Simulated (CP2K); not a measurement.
# A workflow on C2H6OSi2 (SMILES O[SiH2]C#C[SiH3])

Aim: a geometry optimisation (singlet C2H6OSi2, PM3), then energy and gradient (triplet C2H6OSi2, PM3), then a structure relaxation (triplet C2H6OSi2, PM3), then energy and gradient (singlet C2H6OSi2, PM3) of C2H6OSi2. 

Program for the calculation: CP2K 2026.2.

1 further run of the same task is left out (set aside as unsound or not needed).

### Step 1. The structure to begin with

The species is C2H6OSi2 (11 atoms), meant as a singlet with charge 0. SMILES: `O[SiH2]C#C[SiH3]`. The coordinates come from a PBE0-D4/def2-TZVP relaxation. This is one conformer, not always the lowest. The run starts from this shape.

Bond lengths: O1–Si2 1.641 Å, Si2–C3 1.830 Å, C3–C4 1.215 Å, C4–Si5 1.826 Å, O1–H6 0.958 Å, Si2–H7 1.485 Å, Si2–H8 1.477 Å, Si5–H9 1.483 Å, Si5–H10 1.483 Å, Si5–H11 1.483 Å. Some angles: O1–Si2–C3 111.3°, Si2–C3–C4 179.3°, C3–C4–Si5 179.7°, O1–Si2–H7 112.0°, O1–Si2–H8 106.2°, C3–Si2–H7 106.9°, C3–Si2–H8 109.7°, Si2–O1–H6 117.9°, C4–Si5–H9 109.2°, C4–Si5–H10 109.2°.

### Step 2. A geometry optimisation at PM3 (run 1)

The input, qs.inp:

```
&GLOBAL
    PROJECT_NAME qs
    RUN_TYPE GEO_OPT
    PRINT_LEVEL LOW
&END GLOBAL

&MOTION
    &GEO_OPT
        OPTIMIZER BFGS
        MAX_ITER 100
        MAX_FORCE 4.5E-04
        RMS_FORCE 3.0E-04
    &END GEO_OPT
    &PRINT
        &TRAJECTORY
            &EACH
                GEO_OPT 1
            &END EACH
        &END TRAJECTORY
        &FORCES ON
            &EACH
                GEO_OPT 1
            &END EACH
        &END FORCES
        &RESTART OFF
        &END RESTART
        &RESTART_HISTORY OFF
        &END RESTART_HISTORY
    &END PRINT
&END MOTION

&FORCE_EVAL
    METHOD QS
    &DFT
        &QS
            METHOD PM3
            EPS_DEFAULT 1.0E-10
            &SE
                &COULOMB
                    CUTOFF [angstrom] 50
                    RC_RANGE [angstrom] 0
                &END COULOMB
                &EXCHANGE
                    CUTOFF [angstrom] 50
                    RC_RANGE [angstrom] 0
                &END EXCHANGE
            &END SE
        &END QS
        &POISSON
            PERIODIC NONE
            POISSON_SOLVER ANALYTIC
        &END POISSON
        &SCF
            SCF_GUESS ATOMIC
            EPS_SCF 1.0E-07
            MAX_SCF 100
            ADDED_MOS 2
            &DIAGONALIZATION
                ALGORITHM STANDARD
            &END DIAGONALIZATION
            &MIXING
                METHOD DIRECT_P_MIXING
                ALPHA 0.4
            &END MIXING
        &END SCF
        &PRINT
            &MOMENTS
                PERIODIC F
                REFERENCE COM
                MAX_MOMENT 1
            &END MOMENTS
            &MULLIKEN OFF
            &END MULLIKEN
            &HIRSHFELD OFF
            &END HIRSHFELD
        &END PRINT
    &END DFT
    &SUBSYS
        &CELL
            ABC 12.3 13.6 13.8
            PERIODIC NONE
        &END CELL
        &COORD
            UNIT bohr
            O     -3.6180696    -3.5668581     2.8328884
            Si    -0.6100036    -2.8257075     2.9793422
            C      0.2445306    -0.5485875     0.5200526
            C      0.8025667     0.9849253    -1.0950963
            Si     1.6493530     3.2748954    -3.5332209
            H     -4.8263605    -2.2187274     2.8572659
            H      0.0689750    -1.6616362     5.4403325
            H      0.7972755    -5.2050616     2.5876020
            H      3.0369789     5.4066954    -2.3562995
            H      3.2709269     2.0276761    -5.4484584
            H     -0.6927736     4.2244828    -4.7452913
        &END COORD
        &TOPOLOGY
            &CENTER_COORDINATES
            &END CENTER_COORDINATES
        &END TOPOLOGY
    &END SUBSYS
&END FORCE_EVAL
```

Run with:

```sh
OMP_NUM_THREADS=1 cp2k.psmp -i qs.inp > qs.out 2>&1
```

What it wrote:

```text
CP2K| version string:                                       CP2K version 2026.2
[...]
 GLOBAL| Method name                                                        CP2K
[...]
 GLOBAL| Run type                                                        GEO_OPT
[...]
                             - Atoms:                                         11
[...]
                             - Spherical basis functions:                     26
[...]
 Number of electrons:                                                         28
[...]
     1 P_Mix/Diag. 0.40E+00    0.0     0.85588253       -21.8533310123 -2.19E+01
[...]
  *** SCF run converged in    22 steps ***
[...]
 ENERGY| Total FORCE_EVAL ( QS ) energy [hartree]            -28.201889020771311
[...]
 OPT| Step number                                                              0
[...]
 OPT| Total energy [hartree]                                      -28.2018890208
[...]
 OPT| Step number                                                              6
[...]
 OPT| Total energy [hartree]                                      -28.2105148502
[...]
 OPT| Step number                                                              7
[...]
 OPT| Total energy [hartree]                                      -28.2105171550
[...]
 ***                    GEOMETRY OPTIMIZATION COMPLETED                      ***
[...]
    13 DIIS/Diag.  0.46E-07    0.0     0.00000008       -28.2105171550  2.13E-14
  *** SCF run converged in    13 steps ***
  Core-core repulsion energy [eV]:                           1524.83724532697647
  Core Hamiltonian energy [eV]:                             -1181.46987817773811
  Two-electron integral energy [eV]:                        -2222.02915649205625
  Electronic energy [eV]:                                   -2292.48445642376646
  Total energy [eV]:                                         -767.64721109678976
  Atomic reference energy [eV]:                               766.17870740509511
  Heat of formation [kcal/mol]:                               -33.86450230672239
[...]
 SE_DIPOLE| Moment [Debye]         -0.32613575      -1.28652572      -0.17002848
 SE_DIPOLE| Derivative [a.u.]       0.00000000       0.00000000       0.00000000
 ENERGY| Total FORCE_EVAL ( QS ) energy [hartree]            -28.210517155004347
[...]
```

Run time: 0.79 s. Hardware: 1 thread of Arm Neoverse N1, shared host; peak memory 0.14 GiB.

The path in brief:

```tsv
step	energy from the first frame kept (eV)	largest force (eV/Å)
1	0.0000	1.4695
2	-0.0702	0.4763
3	-0.0787	0.1688
4	-0.0878	0.2874
5	-0.0895	0.1418
6	-0.0900	0.0369
7	-0.0901	0.0264
8	-0.0901	0.0264
```

After the run. Bond lengths: O1–Si2 1.703 Å, Si2–C3 1.748 Å, C3–C4 1.202 Å, C4–Si5 1.727 Å, O1–H6 0.944 Å, Si2–H7 1.507 Å, Si2–H8 1.505 Å, Si5–H9 1.496 Å, Si5–H10 1.496 Å, Si5–H11 1.496 Å. Some angles: O1–Si2–C3 112.5°, Si2–C3–C4 179.8°, C3–C4–Si5 179.7°, O1–Si2–H7 112.4°, O1–Si2–H8 106.9°, C3–Si2–H7 107.2°, C3–Si2–H8 109.1°, Si2–O1–H6 115.0°, C4–Si5–H9 110.0°, C4–Si5–H10 110.2°.

### Step 3. The triplet: energy and gradient at PM3 (run 2)

The input, mol.inp:

```
&GLOBAL
    PROJECT_NAME mol
    RUN_TYPE ENERGY_FORCE
    PRINT_LEVEL MEDIUM
&END GLOBAL

&FORCE_EVAL
    METHOD QUICKSTEP
    &DFT
        CHARGE 0
        MULTIPLICITY 3
        LSD T
        &QS
            METHOD PM3
            EPS_DEFAULT 1.0E-10
            &SE
                &COULOMB
                    CUTOFF [angstrom] 50
                    RC_RANGE [angstrom] 0
                &END COULOMB
                &EXCHANGE
                    CUTOFF [angstrom] 50
                    RC_RANGE [angstrom] 0
                &END EXCHANGE
            &END SE
        &END QS
        &POISSON
            PERIODIC NONE
            POISSON_SOLVER ANALYTIC
        &END POISSON
        &SCF
            SCF_GUESS ATOMIC
            EPS_SCF 1.0E-07
            MAX_SCF 30
            &OT ON
                MINIMIZER CG
                PRECONDITIONER FULL_SINGLE_INVERSE
            &END OT
            &OUTER_SCF
                EPS_SCF 1.0E-07
                MAX_SCF 10
            &END OUTER_SCF
        &END SCF
        &PRINT
            &MOMENTS
                PERIODIC F
                REFERENCE COM
                MAX_MOMENT 1
            &END MOMENTS
            &MO_CUBES
                NLUMO 1
                NHOMO -1
                WRITE_CUBE F
            &END MO_CUBES
            &HIRSHFELD OFF
            &END HIRSHFELD
        &END PRINT
    &END DFT
    &SUBSYS
        &CELL
            ABC [angstrom] 12.3 13.5 13.7
            PERIODIC NONE
        &END CELL
        &COORD
            UNIT bohr
            O      8.7092734     9.2154195    15.7657129
            Si    11.8170187    10.0422975    15.8924814
            C     12.6398489    12.2218812    13.5507668
            C     13.2078288    13.7270008    11.9477726
            Si    14.0069184    15.8941708     9.6426186
            H      7.5615142    10.5734882    15.9191417
            H     12.5365263    11.1855440    18.3998022
            H     13.3205188     7.6582833    15.5163957
            H     15.4081881    18.0625295    10.7949603
            H     15.6450955    14.6784703     7.6857202
            H     11.6655269    16.8755548     8.3986270
        &END COORD
        &TOPOLOGY
            &CENTER_COORDINATES
            &END CENTER_COORDINATES
        &END TOPOLOGY
    &END SUBSYS
    &PRINT
        &FORCES ON
        &END FORCES
    &END PRINT
&END FORCE_EVAL
```

Run with:

```sh
OMP_NUM_THREADS=1 cp2k.psmp mol.inp > mol.out
```

What it wrote:

```text
CP2K| version string:                                       CP2K version 2026.2
[...]
 GLOBAL| Method name                                                        CP2K
[...]
 GLOBAL| Run type                                                   ENERGY_FORCE
[...]
                             - Atoms:                                         11
[...]
                             - Spherical basis functions:                     26
[...]
 Number of electrons:                                                         15
[...]
     1 OT CG       0.80E-01    0.0     0.15147152       -22.2926096260 -2.23E+01
[...]
    10 OT CG       0.45E+00    0.0     0.00000008       -28.0695220745 -1.94E-12
  *** SCF run converged in    10 steps ***
  Core-core repulsion energy [eV]:                           1524.83726179742439
  Core Hamiltonian energy [eV]:                             -1177.62086689710259
  Two-electron integral energy [eV]:                        -2222.05386947958232
  Electronic energy [eV]:                                   -2288.64780163689375
  Total energy [eV]:                                         -763.81053983946924
  Atomic reference energy [eV]:                               766.17870740509511
  Heat of formation [kcal/mol]:                                54.61124574790510
[...]
 SE_DIPOLE| Moment [Debye]         -0.45103184      -1.29529004      -0.17198602
 SE_DIPOLE| Derivative [a.u.]       0.00000000       0.00000000       0.00000000
 *** WARNING in qs_scf_post_se.F:140 :: Printing of MO cube files not ***
 *** implemented for Semi-Empirical method.                           ***
 ENERGY| Total FORCE_EVAL ( QS ) energy [hartree]            -28.069522074507375
 FORCES| Atomic forces [hartree/bohr]
 FORCES|   Atom     x               y               z               |f|
 FORCES|      1  2.12296963E-04 -2.18639420E-04  4.67354697E-04   5.57936922E-04
 FORCES|      2  2.98026049E-06  7.27079938E-03 -1.03031668E-02   1.26103044E-02
 FORCES|      3 -5.68185751E-02 -1.51997963E-01  1.62974403E-01   2.29983450E-01
 FORCES|      4  5.79632499E-02  1.52464008E-01 -1.61790856E-01   2.29741796E-01
 FORCES|      5 -5.91660747E-03 -7.23912472E-03  7.84918244E-03   1.22074090E-02
 FORCES|      6 -3.40070991E-05  1.59019944E-04 -3.89805337E-05   1.67222330E-04
 FORCES|      7  1.00910067E-03  1.18343218E-04  3.76074718E-04   1.08338427E-03
 FORCES|      8  1.07436894E-03 -5.86638238E-05  5.44556640E-04   1.20592371E-03
 FORCES|      9  1.20137378E-03 -3.49980666E-04  7.42831698E-05   1.25351642E-03
 FORCES|     10  1.15872456E-03 -9.24241065E-05  9.63713434E-05   1.16639284E-03
 FORCES|     11  1.47094546E-04 -5.53744816E-05 -2.49223089E-04   2.94644339E-04
 FORCES| Sum    -5.55111512E-16  3.64291930E-16 -5.41233725E-16
 FORCES| Total atomic force                                       8.56616219E-16
[...]
```

Run time: 3.3 s. Hardware: 1 thread of Arm Neoverse N1, shared host; peak memory 0.14 GiB.

[end of part 1 of 2]
